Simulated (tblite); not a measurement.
# C5H10NOPSi: the cost of one run

Programs: tblite 0.8.0 and PySCF 2.14.0, with density-fitted response routines of our own. Each step states its level of theory. These are calculated values for one molecule, in the gas phase or a continuum, unless marked as measured. Atoms count from 0, in the outputs and in this text.

## 1. The starting structure

19 atoms, charge 0, multiplicity 1; geometry from: force field or distance geometry start.

Bonds of the start (Å): C0–N1 1.43, N1–C2 1.48, N1–C3 1.40, C3–O4 1.25, O4–C5 1.27, C5–C6 1.35, C6–Si7 1.84, C6–P8 1.86, P8–C3 1.92, C0–H9 1.10, C0–H10 1.12, C0–H11 1.13, C2–H12 1.12, C2–H13 1.09, C2–H14 1.10, C5–H15 1.13, Si7–H16 1.49, Si7–H17 1.46, Si7–H18 1.45.

## 2. Geometry optimisation with GFN2-xTB

The job: settings as JSON, then the geometry in Å.

```
{"job": {"kind": "relax", "xc": "GFN2-xTB", "basis": "xTB"}, "charge": 0, "multiplicity": 1}
C     -2.651200     0.607700    -0.988100
N     -1.857500    -0.109500    -0.033300
C     -2.401700    -1.239900     0.749000
C     -0.516400     0.260200     0.155100
O      0.137700     1.231000     0.595300
C      1.406500     1.262600     0.633300
C      2.109700     0.192100     0.207500
Si     3.912000    -0.150800     0.128600
P      0.820500    -1.034800    -0.329200
H     -2.646700     0.117100    -1.971400
H     -2.173900     1.610300    -1.112900
H     -3.717700     0.701500    -0.631400
H     -2.267900    -2.121500     0.073300
H     -3.452500    -1.113900     1.003000
H     -1.738200    -1.410600     1.607500
H      1.945400     2.171400     1.036500
H      4.050400    -1.370100    -0.724000
H      4.409900    -0.536000     1.442500
H      4.622000     0.942500    -0.508900
```

On the command line:

```sh
OMP_NUM_THREADS=1 python probes_run.py task.json out
```

One launch serves the whole session: the jobs run in the order shown.

Q: Estimate the wall time and peak memory of this first job on 1 thread of Intel Xeon Platinum 8488C, shared host.

About 1.1 s, with a peak of 0.18 GiB.
